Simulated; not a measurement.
# H3OSTe (charge +1): molecular dynamics, part 2 of 2

Purpose: to follow the molecule's vibrations and see whether its bonds hold. The start is relaxed first. Runs: 150 steps of 0.5 fs under a Langevin thermostat at 500 K; 150 steps of 0.5 fs at constant energy, with velocities drawn for 100 K. SMILES of the start: [OH2+]S[TeH].

RKS BHLYP/def2-SVP. The steps go on from the part before.

### Step 7. Run 2

150 steps of 0.5 fs at constant energy, with velocities drawn for 100 K, from the relaxed start.

The input, input.yaml:

```yaml
crystal:
  periodic: [false, false, false]
  atoms:
    - { symbol: O, position_ang: [-1.133469, 0.325697, -0.605503] }
    - { symbol: S, position_ang: [0.647967, -0.785913, -0.577192] }
    - { symbol: Te, position_ang: [1.266798, -0.945576, 1.601335] }
    - { symbol: H, position_ang: [-1.889709, -0.178405, -0.930632] }
    - { symbol: H, position_ang: [-1.068503, 1.1371, -1.124293] }
    - { symbol: H, position_ang: [2.176916, 0.447097, 1.636276] }
total_charge: 1
basis:
  gaussian: { orbitals: def2-SVP }
hamiltonian:
  xc: { name: BHLYP }
md:
  timestep: 0.5
  n_steps: 150
  ensemble: nve
  temperature: 100.0
  initial_velocities: maxwell_boltzmann
  seed: 445157
```

Run with:

```console
$ dft run input.yaml --threads 1 --pin off --max-ram 2048MiB --backend cpu --events-out ev --progress --plain --runs-dir out
```

Standard output (excerpt; [...] marks lines left out):

```text
Warning: RAYON_NUM_THREADS=1 ignored (pool sized by the plan → 1); use --threads N
[...]
Functional definition: BHLYP
[...]
856 factors; integrals over basis functions are off by at most 3.5e-4 eV
[...]
mean field -20207.94242631 eV, -742.6281867314 hartree, gradient 5.9e-5 eV, S^2 0.000000; 0 other end points of the search recorded, 0 dependent functions left out
[...]
reference -20207.94256571 eV, -742.6281918546 hartree; 25, 25 occupied and 48, 48 virtual orbitals, 856 factors
md step     0: t =     0.00 fs  T =   100.0 K  F+E_penalty+E_count = -20207.94242631 eV  E_kin = 0.051704 eV  conserved = -20207.89072231 eV  (28 SCF iters)
[...]
md step    19: t =     9.50 fs  T =    81.0 K  F+E_penalty+E_count = -20207.93245275 eV  E_kin = 0.041866 eV  conserved = -20207.89058655 eV  (29 SCF iters)
[...]
md step    38: t =    19.00 fs  T =    62.8 K  F+E_penalty+E_count = -20207.92296682 eV  E_kin = 0.032468 eV  conserved = -20207.89049861 eV  (25 SCF iters)
[...]
md step    57: t =    28.50 fs  T =    53.0 K  F+E_penalty+E_count = -20207.91800106 eV  E_kin = 0.027410 eV  conserved = -20207.89059103 eV  (27 SCF iters)
[...]
md step    74: t =    37.00 fs  T =    28.5 K  F+E_penalty+E_count = -20207.90526756 eV  E_kin = 0.014722 eV  conserved = -20207.89054572 eV  (25 SCF iters)
md step    75: t =    37.50 fs  T =    35.8 K  F+E_penalty+E_count = -20207.90909954 eV  E_kin = 0.018485 eV  conserved = -20207.89061480 eV  (27 SCF iters)
```

### Step 8. The log goes on: dynamics from the start

The log, continued (excerpt; [...] marks lines left out):

```text
md step    76: t =    38.00 fs  T =    41.5 K  F+E_penalty+E_count = -20207.91210455 eV  E_kin = 0.021461 eV  conserved = -20207.89064397 eV  (26 SCF iters)
[...]
md step    94: t =    47.00 fs  T =    21.0 K  F+E_penalty+E_count = -20207.90139606 eV  E_kin = 0.010833 eV  conserved = -20207.89056325 eV  (26 SCF iters)
[...]
md step   112: t =    56.00 fs  T =     7.6 K  F+E_penalty+E_count = -20207.89438848 eV  E_kin = 0.003921 eV  conserved = -20207.89046756 eV  (25 SCF iters)
[...]
md step   130: t =    65.00 fs  T =    17.4 K  F+E_penalty+E_count = -20207.89942420 eV  E_kin = 0.008988 eV  conserved = -20207.89043592 eV  (25 SCF iters)
[...]
md step   148: t =    74.00 fs  T =    42.4 K  F+E_penalty+E_count = -20207.91240756 eV  E_kin = 0.021921 eV  conserved = -20207.89048652 eV  (27 SCF iters)
[...]
md step   149: t =    74.50 fs  T =    40.5 K  F+E_penalty+E_count = -20207.91147926 eV  E_kin = 0.020959 eV  conserved = -20207.89052064 eV  (26 SCF iters)
[...]
md step   150: t =    75.00 fs  T =    39.9 K  F+E_penalty+E_count = -20207.91118114 eV  E_kin = 0.020608 eV  conserved = -20207.89057298 eV  (29 SCF iters)
Total energy: -20207.91131949 eV, -742.6270435771 hartree
Atom 0 at    -1.076705     0.303915    -0.499747 Å, force    -0.771201    -0.180790    -0.470883 eV/Å
Atom 1 at     0.678114    -0.806343    -0.598698 Å, force    -0.016512     0.038060     0.030094 eV/Å
Atom 2 at     1.252006    -0.937396     1.591825 Å, force     0.079248    -0.226271     0.152204 eV/Å
Atom 3 at    -1.867780    -0.174332    -0.808852 Å, force     0.356013    -0.084457     0.325606 eV/Å
Atom 4 at    -1.067928     1.097485    -1.044497 Å, force     0.293294     0.335995     0.001606 eV/Å
Atom 5 at     2.167082     0.442668     1.643962 Å, force     0.059159     0.117463    -0.038626 eV/Å
Dipole moment:    -0.670183     0.457688    -0.541811 e Å
```

Run time: 6.8 min. Hardware: 1 thread of Arm Neoverse V1, shared host; peak memory 0.14 GiB.

### Step 9. The trajectory

One step in 6; energies are changes from step 0:

```
time (fs)  T (K)  potential energy change (meV/atom)  total energy change (meV/atom)
      0.0    100                                 0.0                            0.00
      3.0     68                                 2.8                            0.03
      6.0     50                                 4.4                            0.05
      9.0     82                                 1.5                            0.01
     12.0     76                                 2.1                            0.01
     15.0     40                                 5.3                            0.05
     18.0     57                                 3.7                            0.03
     21.0     79                                 1.9                            0.00
     24.0     44                                 4.9                            0.04
     27.0     33                                 5.8                            0.05
     30.0     68                                 2.8                            0.01
     33.0     52                                 4.2                            0.02
     36.0     18                                 7.1                            0.05
     39.0     46                                 4.7                            0.02
     42.0     56                                 3.8                            0.00
     45.0     20                                 6.9                            0.04
     48.0     20                                 6.9                            0.05
     51.0     52                                 4.2                            0.01
     54.0     32                                 5.9                            0.02
     57.0      4                                 8.3                            0.05
     60.0     41                                 5.1                            0.02
     63.0     47                                 4.6                            0.01
     66.0     14                                 7.5                            0.04
     69.0     33                                 5.8                            0.04
     72.0     63                                 3.2                            0.01
     75.0     40                                 5.2                            0.02
```

time (fs), T (K) and a bar:
```
      0.0        100 ##############################
      3.5         66 ##################
      6.5         53 ##############
     10.0         79 #######################
     13.0         66 ##################
     16.5         50 ############
     19.5         68 ###################
     23.0         52 #############
     26.0         36 #######
     29.5         66 ##################
     32.5         54 ##############
     36.0         18 #
     39.0         46 ###########
     42.5         51 #############
     45.5         21 ##
     49.0         30 ######
     52.0         44 ##########
     55.5         14 
     58.5         26 ####
     62.0         47 ############
     65.0         17 #
     68.5         30 #####
     71.5         64 #################
     75.0         40 #########
```

### Step 10. Snapshots as a file

Positions (Å) and forces (eV/Å):

```xyz
6
time_fs=9.5 T=81 dE=0.0100
O    -1.119    0.323   -0.574    0.533    0.469   -0.054
S     0.656   -0.791   -0.594   -0.044    0.013    0.196
Te    1.263   -0.944    1.601   -0.070   -0.084   -0.192
H    -1.865   -0.204   -0.858   -0.402   -0.146   -0.201
H    -1.062    1.126   -1.120   -0.117   -0.361    0.192
H     2.149    0.454    1.599    0.100    0.109    0.059
6
time_fs=19.0 T=63 dE=0.0195
O    -1.100    0.316   -0.544    0.237    0.758   -0.436
S     0.663   -0.796   -0.606   -0.011    0.005    0.315
Te    1.259   -0.942    1.600    0.127    0.191   -0.267
H    -1.871   -0.184   -0.808   -0.409   -0.419   -0.036
H    -1.086    1.103   -1.121    0.152   -0.345    0.385
H     2.154    0.474    1.608   -0.095   -0.189    0.040
6
time_fs=28.0 T=44 dE=0.0292
O    -1.088    0.309   -0.526    0.802    0.479    0.013
S     0.669   -0.800   -0.609   -0.060    0.083    0.315
Te    1.256   -0.940    1.597   -0.041   -0.239   -0.130
H    -1.865   -0.214   -0.712   -0.491   -0.058   -0.313
H    -1.039    1.111   -1.076   -0.309   -0.429    0.146
H     2.149    0.450    1.644    0.100    0.165   -0.032
6
time_fs=37.5 T=36 dE=0.0333
O    -1.067    0.300   -0.506   -0.472    0.484   -0.441
S     0.674   -0.803   -0.605    0.014    0.019    0.121
Te    1.252   -0.938    1.593    0.156   -0.049    0.051
H    -1.888   -0.165   -0.706    0.008   -0.371    0.144
H    -1.103    1.090   -1.069    0.347   -0.029    0.183
H     2.163    0.459    1.657   -0.053   -0.053   -0.059
6
time_fs=47.0 T=21 dE=0.0410
O    -1.063    0.300   -0.498    0.127   -0.540    0.315
S     0.679   -0.804   -0.597   -0.128    0.058   -0.088
Te    1.250   -0.937    1.590    0.278   -0.021    0.275
H    -1.855   -0.240   -0.652    0.114    0.455   -0.223
H    -1.031    1.101   -1.026   -0.344    0.124   -0.280
H     2.159    0.462    1.625   -0.047   -0.076    0.002
6
time_fs=56.0 T=8 dE=0.0480
O    -1.055    0.297   -0.488   -1.079   -0.283   -0.350
S     0.681   -0.805   -0.592   -0.060   -0.037   -0.272
Te    1.249   -0.937    1.589    0.162   -0.208    0.348
H    -1.867   -0.192   -0.724    0.483   -0.073    0.334
H    -1.102    1.077   -1.046    0.384    0.460   -0.115
H     2.148    0.451    1.596    0.110    0.141    0.056
6
time_fs=65.5 T=14 dE=0.0450
O    -1.068    0.303   -0.493   -0.115   -0.936    0.311
S     0.681   -0.806   -0.594   -0.135    0.051   -0.150
Te    1.250   -0.937    1.589    0.370    0.092    0.328
H    -1.837   -0.254   -0.718    0.299    0.628   -0.103
H    -1.015    1.099   -1.018   -0.313    0.344   -0.418
H     2.166    0.466    1.608   -0.106   -0.179    0.032
6
time_fs=75.0 T=40 dE=0.0312
O    -1.077    0.304   -0.500   -0.771   -0.181   -0.471
S     0.678   -0.806   -0.599   -0.017    0.038    0.030
Te    1.252   -0.937    1.592    0.079   -0.226    0.152
H    -1.868   -0.174   -0.809    0.356   -0.085    0.326
H    -1.068    1.097   -1.044    0.293    0.336    0.002
H     2.167    0.443    1.644    0.059    0.117   -0.039
```

On run 2: The temperature starts at 100 K and averages 36 K in the second half, where it ranges from 4 to 64 K. The total energy strays from its start by at most 0.05 meV/atom, 1.3 % of the mean kinetic energy, so a step of 0.5 fs is short enough over this time. The bonds all hold.

### Step 11. Outcome

The summary covers parts 1 to 2.

| quantity | value |
| --- | --- |
| relaxation of the start | 6 moves, 0.024 eV lower |
| run 1: length | 150 steps of 0.5 fs |
| run 1: temperature, first and last step | 417 and 282 K |
| run 1: temperature, second half | mean 420 K, from 205 to 717 K |
| run 1: potential energy, second half | +35 meV/atom from this run's first step |
| run 1: bonds formed or broken | 0 |
| run 2: length | 150 steps of 0.5 fs |
| run 2: temperature, first and last step | 100 and 40 K |
| run 2: temperature, second half | mean 36 K, from 4 to 64 K |
| run 2: potential energy, second half | +6 meV/atom from this run's first step |
| run 2: largest change of the total energy | 0.05 meV/atom |
| run 2: bonds formed or broken | 0 |

What this shows: Mean temperatures of the second halves: 420 K, 36 K. No bond formed or broke in any run. 75 fs on 6 atoms is far too short and small for converged averages. The nuclei move classically, without zero-point motion, which matters most for hydrogen.
